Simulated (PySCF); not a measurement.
# MoF₄: singlet, from a tetrahedral start

Aim: relax MoF₄ as a singlet from a tetrahedral start, check by its vibrations whether the end is a minimum, and collect its spectrum and constants.

Method: PBE0, basis Mo def2-TZVP with ECP28, F def2-TZVP, scalar-relativistic core potentials, no spin–orbit coupling, density fitting; program: PySCF 2.14.0.

## Step 1: Where the work starts

5 atoms, charge 0, spin multiplicity 1.

Bond lengths: Mo1–F2 2.020 Å, Mo1–F3 2.020 Å, Mo1–F4 2.020 Å, Mo1–F5 2.020 Å. Angles: F2–Mo1–F3 109.5°, F2–Mo1–F4 109.5°, F2–Mo1–F5 109.5°, F3–Mo1–F4 109.5°, F3–Mo1–F5 109.5°, F4–Mo1–F5 109.5°.

Coordinates in bohr (charge 0 multiplicity 1):
```
Mo    0.0000    0.0000    0.0000
F     3.1169    0.0000    2.2036
F    -3.1169    0.0000    2.2036
F     0.0000    3.1169   -2.2036
F     0.0000   -3.1169   -2.2036
```

## Step 2: The SCF at the typed geometry

The steps below are one call of a driver around PySCF. For each, scf.py gives the equivalent set-up of the SCF; relaxations use the driver's own optimiser. After this first run the driver tries any further starts and a stability analysis.

Input file scf.py:

```python
from pyscf import gto, scf, dft
mol = gto.M(atom='''
Mo     0.000000     0.000000     0.000000
F      1.649400     0.000000     1.166100
F     -1.649400     0.000000     1.166100
F      0.000000     1.649400    -1.166100
F     -0.000000    -1.649400    -1.166100''',
    basis={'Mo': 'def2-TZVP', 'F': 'def2-TZVP'},
    ecp={'Mo': 'def2-TZVP'},
    charge=0, spin=0)
mf = dft.RKS(mol, xc='PBE0')
mf.grids.atom_grid = (50, 194)
aux = {'Mo': 'def2-universal-JKFIT', 'F': 'def2-universal-JKFIT'}
mf = mf.density_fit(auxbasis=aux)
mf.conv_tol = 1e-08
mf.diis_space = 10
mf.max_cycle = 60
mf.init_guess = 'minao'
mf.verbose = 4
mf.kernel()
```

The run is started by

```
> OMP_NUM_THREADS=8 python axn.py task.json out
```

The program printed:

```text
init E= -460.500192259948
cycle= 1 E= -467.040207196175  delta_E= -6.54  |g|=  1.4  |ddm|= 3.63
  HOMO = -0.269766976177361  LUMO = -0.255503375589731  gap/eV = 0.38813
cycle= 2 E= -460.797370075316  delta_E= 6.24  |g|= 6.01  |ddm|= 3.06
  HOMO = -0.222415824489005  LUMO = -0.169922044285563  gap/eV = 1.42843
cycle= 3 E= -467.381437156447  delta_E= -6.58  |g|= 0.454  |ddm|= 2.53
  HOMO = -0.311486564036628  LUMO = -0.251756349884207  gap/eV = 1.62534
cycle= 4 E= -467.400262949981  delta_E= -0.0188  |g|= 0.218  |ddm|= 0.327
  HOMO = -0.286885263544651  LUMO = -0.22320887101154  gap/eV = 1.73272
cycle= 5 E= -467.410233392787  delta_E= -0.00997  |g|= 0.0401  |ddm|= 0.111
  HOMO = -0.285615365593632  LUMO = -0.221310151540717  gap/eV = 1.74983
cycle= 6 E= -467.410539121421  delta_E= -0.000306  |g|= 0.00267  |ddm|= 0.0198
  HOMO = -0.28581651053209  LUMO = -0.221471066732729  gap/eV = 1.75093
cycle= 7 E= -467.410540200853  delta_E= -1.08e-06  |g|= 0.0011  |ddm|= 0.00133
  HOMO = -0.28590787496297  LUMO = -0.22155734049721  gap/eV = 1.75107
cycle= 8 E= -467.410540449935  delta_E= -2.49e-07  |g|= 7.99e-05  |ddm|= 0.00069
  HOMO = -0.28591008010099  LUMO = -0.22155638331348  gap/eV = 1.75115
cycle= 9 E= -467.410540451997  delta_E= -2.06e-09  |g|= 4.78e-06  |ddm|= 0.000146
  HOMO = -0.28591025152312  LUMO = -0.221556114828104  gap/eV = 1.75117
Extra cycle  E= -467.410540452018  delta_E= -2.13e-11  |g|= 1.98e-06  |ddm|= 1.44e-05
converged SCF energy = -467.410540452018
```

This step, with its further starts and checks, ran for 14 s (8 threads of Arm Neoverse N1, shared host).

The starts that the driver tried:

```csv
start,energy (Eh)
the minimal-basis guess,-467.410540
a thermally smeared density,-467.410540
a smeared PBE density,-467.410540
```

The test of internal stability and the other starts found no lower closed-shell solution.

## Step 3: Tetrahedral start, singlet: relaxation

The program finds Td symmetry in the start, which this walk keeps. Threshold on the gradient: 0.0003 Eh/bohr, with a further test on the energy change.

Edit scf.py of step 2 so:

```diff
@@ -3,5 +3,5 @@
-Mo     0.000000     0.000000     0.000000
-F      1.649400     0.000000     1.166100
-F     -1.649400     0.000000     1.166100
-F      0.000000     1.649400    -1.166100
-F     -0.000000    -1.649400    -1.166100''',
+Mo     0.000000    -0.000000    -0.000000
+F      1.649305    -0.000063     1.166235
+F     -1.649305    -0.000000     1.166235
+F      0.000032     1.649337    -1.166190
+F     -0.000032    -1.649273    -1.166279''',
@@ -18 +17,0 @@
-mf.init_guess = 'minao'
```

Energy and gradient, step by step:

```
step  energy (Eh)  change (kJ/mol)  largest symmetric gradient (Eh/bohr)
   0  -467.410531             0.00                               0.06244
   1  -467.466460          -146.84                               0.01794
   2  -467.468443          -152.05                               0.01126
   3  -467.469424          -154.62                               0.00094
   4  -467.469431          -154.64                               0.00005
```

The walk took 15 s.

Positions (Å) and forces (eV/Å) along the way, with the part that breaks the symmetry left in:

```
step 0
Mo   0.000   0.000   0.000   0.000   0.000   0.000
F    1.649   0.000   1.166  -2.993   0.000  -2.578
F   -1.649   0.000   1.166   2.993   0.000  -2.578
F    0.000   1.649  -1.166   0.000  -2.993   2.578
F    0.000  -1.649  -1.166   0.000   2.993   2.578
step 1
Mo   0.000   0.000   0.000   0.000   0.000   0.000
F    1.535   0.000   1.085  -0.644   0.000  -1.046
F   -1.535   0.000   1.085   0.644   0.000  -1.046
F    0.000   1.535  -1.085   0.000  -0.644   1.046
F    0.000  -1.535  -1.085   0.000   0.644   1.046
step 2
Mo   0.000   0.000   0.000   0.000   0.000   0.000
F    1.491   0.000   1.054   0.887   0.000  -0.027
F   -1.491   0.000   1.054  -0.887   0.000  -0.027
F    0.000   1.491  -1.054   0.000   0.888   0.027
F    0.000  -1.491  -1.054   0.000  -0.887   0.027
step 3
Mo   0.000   0.000   0.000   0.000   0.000   0.000
F    1.508   0.000   1.066   0.248   0.000  -0.454
F   -1.508   0.000   1.066  -0.248   0.000  -0.454
F    0.000   1.508  -1.066   0.000   0.248   0.453
F    0.000  -1.508  -1.066   0.000  -0.248   0.454
step 4
Mo   0.000   0.000   0.000   0.000   0.000   0.000
F    1.506   0.000   1.065   0.295   0.000  -0.422
F   -1.506   0.000   1.065  -0.295   0.000  -0.422
F    0.000   1.507  -1.065   0.000   0.295   0.422
F    0.000  -1.506  -1.065   0.000  -0.295   0.422
```

It settles in Td symmetry, 154.6 kJ/mol below the start, after 4 steps: Mo–F 1.845 Å (×4); F–Mo–F 109.5° (×6). A gradient of 0.0082 Eh/bohr that breaks the symmetry is left: this electronic state wants a lower symmetry.

## Step 4: Releasing the symmetry

The geometry is nudged along the force that breaks the symmetry.

The program finds D2d symmetry in the start, which may break.

Edit scf.py of step 3 so:

```diff
@@ -4,4 +4,4 @@
-F      1.649305    -0.000063     1.166235
-F     -1.649305    -0.000000     1.166235
-F      0.000032     1.649337    -1.166190
-F     -0.000032    -1.649273    -1.166279''',
+F      1.529435    -0.000127     1.032399
+F     -1.529435    -0.000216     1.032399
+F     -0.000045     1.529606    -1.032145
+F      0.000045    -1.529264    -1.032652''',
```

The optimiser's trace:

```csv
step,energy (Eh),change (kJ/mol),largest gradient (Eh/bohr)
0,-467.472504,0.00,0.00919
1,-467.479109,-17.34,0.01108
2,-467.485705,-34.66,0.01151
3,-467.498399,-67.99,0.00834
4,-467.500062,-72.35,0.00088
5,-467.500068,-72.37,0.00012
6,-467.500066,-72.37,0.00007
```

The walk took 22 s.

Geometry (Å) and forces (eV/Å) at some steps:

```
step 0
Mo   0.000   0.000   0.000   0.000  -0.001   0.000
F    1.529   0.000   1.032   0.259   0.000  -0.472
F   -1.529   0.000   1.032  -0.259   0.000  -0.472
F    0.000   1.530  -1.032   0.000   0.259   0.472
F    0.000  -1.529  -1.033   0.000  -0.258   0.472
step 1
Mo   0.000   0.000   0.000   0.000   0.001   0.000
F    1.574   0.000   0.963   0.118   0.000  -0.570
F   -1.574   0.000   0.963  -0.118   0.000  -0.570
F    0.000   1.574  -0.963   0.000   0.118   0.570
F    0.000  -1.574  -0.964   0.000  -0.119   0.569
step 3
Mo   0.000   0.000   0.000   0.000   0.000   0.000
F    1.706   0.000   0.679  -0.429   0.000  -0.333
F   -1.706   0.000   0.679   0.429   0.000  -0.333
F    0.000   1.706  -0.679   0.000  -0.429   0.333
F    0.000  -1.706  -0.680   0.000   0.429   0.333
step 6
Mo   0.000   0.000   0.000   0.000   0.000   0.000
F    1.719   0.000   0.593  -0.003   0.000   0.000
F   -1.719   0.000   0.593   0.003   0.000   0.000
F    0.000   1.719  -0.593   0.000  -0.003   0.000
F    0.000  -1.719  -0.593   0.000   0.003   0.000
```

End point (D2d, 6 steps, 72.4 kJ/mol gained): Mo–F 1.819 Å (×4); F–Mo–F 96.1° (×4), F–Mo–F 141.9° (×2).

## Step 5: Vibrations and properties at this point

On the finer grid the gradient is checked again; gradients at displacements of ±0.02 bohr then give force constants and infrared intensities.

Edit scf.py of step 4 so:

```diff
@@ -4,4 +4,4 @@
-F      1.529435    -0.000127     1.032399
-F     -1.529435    -0.000216     1.032399
-F     -0.000045     1.529606    -1.032145
-F      0.000045    -1.529264    -1.032652''',
+F      1.720568    -0.000045     0.588299
+F     -1.720568    -0.000146     0.588299
+F     -0.000050     1.720664    -0.588019
+F      0.000050    -1.720473    -0.588578''',
@@ -12 +12 @@
-mf.grids.atom_grid = (50, 194)
+mf.grids.atom_grid = (75, 302)
@@ -15 +15 @@
-mf.conv_tol = 1e-08
+mf.conv_tol = 1e-10
```

This SCF starts from the last density.

Log of the central SCF (cycles and frontier levels):

```text
init E= -467.499469889905
  HOMO = -0.257195188771103  LUMO = -0.14471616439248  gap/eV = 3.06071
cycle= 1 E= -467.499469889743  delta_E= 1.62e-10  |g|= 3.58e-05  |ddm|= 2.33e-05
  HOMO = -0.257193035716075  LUMO = -0.144714139053931  gap/eV = 3.06071
cycle= 2 E= -467.499469888988  delta_E= 7.55e-10  |g|= 7.73e-05  |ddm|= 5.01e-05
  HOMO = -0.257194594863275  LUMO = -0.14471559581525  gap/eV = 3.06071
cycle= 3 E= -467.499469889949  delta_E= -9.61e-10  |g|= 1.66e-06  |ddm|= 3.43e-05
  HOMO = -0.257194513860544  LUMO = -0.144715523691937  gap/eV = 3.06071
cycle= 4 E= -467.499469889949  delta_E= 3.41e-13  |g|= 6.34e-08  |ddm|= 7.81e-07
  HOMO = -0.257194538523656  LUMO = -0.144715550887394  gap/eV = 3.06071
Extra cycle  E= -467.499469889949  delta_E= -2.27e-13  |g|= 1.11e-07  |ddm|= 1.22e-07
converged SCF energy = -467.499469889949
```

The whole step took 45 s.

Geometry: D2d; Mo–F 1.818 Å (×4); F–Mo–F 96.0° (×4), F–Mo–F 142.2° (×2).

Modes, for the most abundant isotopes:

| symmetry | ω (cm⁻¹) | IR (km/mol) |
| --- | --- | --- |
| a1 | 157 | 0.0 |
| e | 183 | 33.9 |
| b2 | 188 | 13.0 |
| b1 | 224 | 0.0 |
| b2 | 660 | 73.0 |
| a1 | 720 | 0.0 |
| e | 753 | 488 |

Every mode is real; the point is a minimum.

Constants and moments:

| Item | Value |
| --- | --- |
| Dipole moment | 0.00 D |
| Highest occupied level | -7.00 eV |
| Lowest empty level | -3.94 eV |
| Rotational constants | 0.1215, 0.1215, 0.07493 cm⁻¹ |
| Zero-point energy | 22.9 kJ/mol |
| Principal polarisabilities | 36.3, 37.4, 37.4 bohr³ |
| Atomisation energy without zero-point energy | 1813 kJ/mol |
| Principal traceless quadrupole moments about the centre of mass | -1.80, -1.80, 3.60 D Å |
| Entropy at 298.15 K and 1 bar | 326.0 J/(mol K) |
| Heat capacity Cp at 298.15 K | 85.3 J/(mol K) |
| Enthalpy at 298.15 K above 0 K | 18.66 kJ/mol |
| Rotational symmetry number | 4 |

Charges (e) and bond orders:

| atom | Mulliken | Löwdin | polar tensor | Mayer order to Mo1 |
| --- | --- | --- | --- | --- |
| Mo1 | 1.62 | 0.85 | 2.52 | – |
| F2,3,4,5 | -0.40 | -0.21 | -0.63 | 0.94 |

Mulliken populations on Mo1 (outside its core potential): s 2.40, p 6.23, d 3.66, f 0.09.

## Step 6: A spin-polarised start

A stability analysis found the closed shell of the lowest minimum unstable towards spin polarisation, so the unrestricted solution is followed.

The program finds D2d symmetry in the start, which may break.

Edit scf.py of step 5 so:

```diff
@@ -3 +3 @@
-Mo     0.000000    -0.000000    -0.000000
+Mo    -0.000000    -0.000000     0.000000
@@ -11,2 +11,2 @@
-mf = dft.RKS(mol, xc='PBE0')
-mf.grids.atom_grid = (75, 302)
+mf = dft.UKS(mol, xc='PBE0')
+mf.grids.atom_grid = (50, 194)
@@ -15 +15 @@
-mf.conv_tol = 1e-10
+mf.conv_tol = 1e-08
```

Energy and gradient, step by step:

| step | energy (Eh) | change (kJ/mol) | largest gradient (Eh/bohr) |
| --- | --- | --- | --- |
| 0 | -467.502954 | 0.00 | 0.00529 |
| 1 | -467.504118 | -3.06 | 0.00323 |
| 2 | -467.505970 | -7.92 | 0.00754 |
| 3 | -467.506774 | -10.03 | 0.00746 |
| 4 | -467.507944 | -13.10 | 0.00461 |
| 5 | -467.509339 | -16.76 | 0.00856 |
| 6 | -467.510874 | -20.79 | 0.00684 |
| 7 | -467.511279 | -21.86 | 0.00069 |
| 8 | -467.511349 | -22.04 | 0.00039 |
| 9 | -467.511407 | -22.19 | 0.00017 |
| 10 | -467.511402 | -22.18 | 0.00015 |
| 11 | -467.511403 | -22.18 | 0.00012 |

The walk ran for 61 s (8 threads of Arm Neoverse N1, shared host).

Geometry (Å) and forces (eV/Å) at some steps:

```
step 0
Mo   0.000   0.000   0.000   0.004   0.006   0.000
F    1.721   0.000   0.588   0.217  -0.002   0.272
F   -1.721   0.000   0.588  -0.219  -0.002   0.272
F    0.000   1.721  -0.588  -0.001   0.217  -0.272
F    0.000  -1.720  -0.589  -0.001  -0.219  -0.272
step 1
Mo   0.000   0.000   0.000   0.001   0.001   0.000
F    1.719   0.000   0.624  -0.053  -0.001   0.166
F   -1.718   0.000   0.624   0.053  -0.001   0.166
F    0.000   1.719  -0.624   0.000  -0.053  -0.166
F    0.000  -1.718  -0.625  -0.001   0.053  -0.165
step 6
Mo   0.001   0.002   0.000  -0.002  -0.003  -0.001
F    1.459  -0.002   1.151  -0.350   0.003  -0.251
F   -1.458  -0.002   1.150   0.348   0.003  -0.247
F   -0.001   1.460  -1.151   0.002  -0.352   0.252
F   -0.001  -1.457  -1.149   0.002   0.348   0.246
step 11
Mo   0.001   0.001   0.000  -0.004  -0.006   0.000
F    1.430  -0.002   1.166   0.001   0.001   0.001
F   -1.429  -0.002   1.165   0.001   0.002   0.000
F   -0.001   1.430  -1.166   0.001   0.002  -0.001
F   -0.001  -1.428  -1.166   0.001   0.001   0.000
```

After 11 steps and 22.2 kJ/mol it ends at D2d: Mo–F 1.844 Å (×4); F–Mo–F 101.6° (×2), F–Mo–F 113.5° (×4).

## Step 7: Vibrations and properties at this point

As before: finer grid, then central differences.

Edit scf.py of step 6 so:

```diff
@@ -3,5 +3,5 @@
-Mo    -0.000000    -0.000000     0.000000
-F      1.720568    -0.000045     0.588299
-F     -1.720568    -0.000146     0.588299
-F     -0.000050     1.720664    -0.588019
-F      0.000050    -1.720473    -0.588578''',
+Mo    -0.000000    -0.000000    -0.000000
+F      1.447043    -0.003762     1.144346
+F     -1.442195    -0.005512     1.150443
+F     -0.003287     1.449247    -1.141555
+F     -0.001561    -1.439973    -1.153234''',
@@ -12 +12 @@
-mf.grids.atom_grid = (50, 194)
+mf.grids.atom_grid = (75, 302)
@@ -15 +15 @@
-mf.conv_tol = 1e-08
+mf.conv_tol = 1e-10
```

SCF at the final geometry:

```text
init E= -467.511414187201
[... the frontier-level lines of each cycle are left out ...]
cycle= 1 E= -467.51141418719  delta_E= 1.08e-11  |g|= 7.12e-06  |ddm|= 4.69e-06
Extra cycle  E= -467.511414187141  delta_E= 4.91e-11  |g|= 1.45e-05  |ddm|= 9.25e-06
converged SCF energy = -467.511414187141  <S^2> = 0.99288699  2S+1 = 2.2296968
```

The whole step took 94 s.

Geometry: D2d; Mo–F 1.845 Å (×4); F–Mo–F 103.1° (×2), F–Mo–F 112.8° (×4).

Modes, for the most abundant isotopes:

```tsv
ω (cm⁻¹)	IR (km/mol)	type
43	37.4	bend
108	33.1	bend
108	33.1	bend
116	0.0	bend
116	0.0	bend
687	185	stretch
687	185	stretch
699	222	stretch
712	0.0	stretch
```

Every mode is real; the point is a minimum.

Here the density breaks the symmetry of the frame, and no labels are given; pairs that should be degenerate can split.

Constants and moments:

| Item | Value |
| --- | --- |
| Dipole moment | 0.00 D |
| Highest occupied level | -7.10 eV |
| Lowest empty level | -3.06 eV |
| Rotational constants | 0.1063, 0.094, 0.094 cm⁻¹ |
| Zero-point energy | 19.6 kJ/mol |
| Principal polarisabilities | 33.2, 33.2, 35.1 bohr³ |
| Atomisation energy without zero-point energy | 1844 kJ/mol |
| Principal traceless quadrupole moments about the centre of mass | -1.69, 0.85, 0.85 D Å |
| Entropy at 298.15 K and 1 bar | 355.2 J/(mol K) |
| Heat capacity Cp at 298.15 K | 88.0 J/(mol K) |
| Enthalpy at 298.15 K above 0 K | 20.83 kJ/mol |
| Rotational symmetry number | 4 |
| Spin squared ⟨S²⟩ | 0.993 |

Charges (e) and bond orders:

| atom | Mulliken | Löwdin | polar tensor | spin (Mulliken) | Mayer order to Mo1 |
| --- | --- | --- | --- | --- | --- |
| Mo1 | 1.77 | 0.99 | 2.89 | 0.00 | – |
| F2,3,4,5 | -0.44 | -0.25 | -0.72 | 0.00 | 0.87 |

Mulliken populations on Mo1 (outside its core potential): s 2.16, p 6.25, d 3.75, f 0.08.

## Step 8: All stationary points

| spin | group | bonds | imaginary modes (cm⁻¹) | ΔE (kJ/mol) | with zero-point energy |
| --- | --- | --- | --- | --- | --- |
| broken-symmetry (Ms = 0) | D2d (density of lower symmetry) | Mo–F 1.845 Å (×4) | none | 0.0 | 0.0 |
| singlet | D2d | Mo–F 1.818 Å (×4) | none | 31.4 | 34.6 |

## Step 9: Density, ELF and potential

The plane holds Mo1 at (0.00, 0.00), F2 at (1.84, 0.00), F3 at (-0.42, 1.80) Å. Columns run from x = -2.55 to 4.05 Å, rows from y = 4.05 (top) to -1.95 Å, in steps of 0.3 Å. Electrons inside core potentials are absent.

Density (cut at 5 e/Å³):

Ten steps from '0' (0.000 e/Å³) to '9' (5.000 e/Å³), finer at the low end (step k begins (100^(k/10) - 1)/99 of the way up):
```
00000000000000000000000
00000000000000000000000
00000000000000000000000
00000000000000000000000
00000122211000000000000
00001355542000000000000
00013589863100000000000
00014799984200000000000
00014799984210000000000
00013689964211110000000
00012467654322332100000
00001356787544665310000
00001369999657997520000
00001379559769999631000
00001479559769999631000
00001369999657997520000
00001357876434665310000
00001234433222332100000
00000122211111110000000
00000011100000000000000
00000000000000000000000
```

ELF (0 where the density is under 0.005 e/Å³):

Ten even steps from '0' (0.00) to '9' (0.90):
```
00000000000000000000000
00000000000000000000000
00000000000000000000000
00000111110000000000000
00001345532100000000000
00013688874200000000000
00136899986300000000000
00147991797300000000000
00147982696200000000000
00025898973100122100000
00012466421102555310000
00000112367315888631000
00000048799528999741000
00000068008449319852000
00000179007449319852000
00000169988338999841000
00000137864116888631000
00000012100003565310000
00000000000001222100000
00000000000000000000000
00000000000000000000000
```

Electrostatic potential (cut at 20 V):

Ten steps from '0' (-0.56 V) to '9' (20.00 V), finer at the low end (step k begins (100^(k/10) - 1)/99 of the way up):
```
22222111112222222222222
22211111111222222222222
22111000001122222222222
22110000000122222222222
22100023210122222222222
22101367642222322222222
22113699974333332222222
32224899996443332222222
33335899996554432222222
34445799987765432111122
44556789999876542100112
45567899999987775300011
45668999999999999620011
45678999999999999730011
45678999999999999730011
45567999999999999620011
44567899999987775300011
44456789999876543101112
33445677888765432111122
33344556677665433222222
33334455566555433222222
```

Values on the line from Mo1 (at 0) through F2 (at 1.845 Å):

| distance (Å) | density (e/Å³) | ELF | electrostatic potential (V) | spin density (e/Å³) |
| --- | --- | --- | --- | --- |
| 0.74 | 2.02 | 0.403 | 48.7 | -5.61e-07 |
| 0.92 | 1.1 | 0.203 | 26.1 | -1.82e-07 |
| 1.11 | 1.36 | 0.535 | 18.7 | 1.46e-08 |
| 1.29 | 2.9 | 0.806 | 27.1 | 2.63e-07 |
| 1.48 | 6.8 | 0.738 | 77.5 | 8.57e-07 |
| 1.66 | 17.4 | 0.111 | 318 | 1.36e-06 |
| 1.94 | 143 | 0.931 | 889 | 9.38e-07 |
| 2.12 | 10.4 | 0.517 | 145 | 2.33e-07 |
| 2.31 | 4.21 | 0.846 | 37.9 | 4.06e-08 |
| 2.49 | 1.42 | 0.825 | 10.6 | -7.91e-09 |
| 2.68 | 0.477 | 0.712 | 2.74 | -1.76e-08 |
| 2.86 | 0.172 | 0.516 | 0.314 | -1.31e-08 |

Making the fields took 3.1 s.

## Step 10: Summary of results

```
                                          quantity                                                      value
                                           minimum                              broken-symmetry (Ms = 0), D2d
                                          geometry  Mo–F 1.845 Å (×4); F–Mo–F 103.1° (×2), F–Mo–F 112.8° (×4)
                                wavenumbers (cm⁻¹)                 43, 108, 108, 116, 116, 687, 687, 699, 712
                                     dipole moment                                                     0.00 D
highest occupied, lowest empty level (either spin)                                            -7.10, -3.06 eV
                        polar-tensor charge of Mo1                                                    +2.89 e
                                 zero-point energy                                                19.6 kJ/mol
                               entropy at 298.15 K                                            355.2 J/(mol K)
         atomisation energy (no zero-point energy)                                                1844 kJ/mol
                                              ⟨S²⟩                                                      0.993
```

From Td at the start the molecule goes to a D2d minimum. The determinant is spin-contaminated (⟨S²⟩ = 0.99 against 0.00), so it is no pure spin state. In the infrared the band at 687 cm⁻¹ (stretch) leads. The dipole vanishes although Mo1 carries +2.9 e by the polar tensor: the bond dipoles cancel. Only this shape and spin were tried, so other structures or states may lie lower. The determinant is spin-contaminated (⟨S²⟩ = 0.99, pure value 0.00). The SCF density has lower symmetry than the nuclear frame.

The search up to here ran for 4.4 min (8 threads of Arm Neoverse N1, shared host).
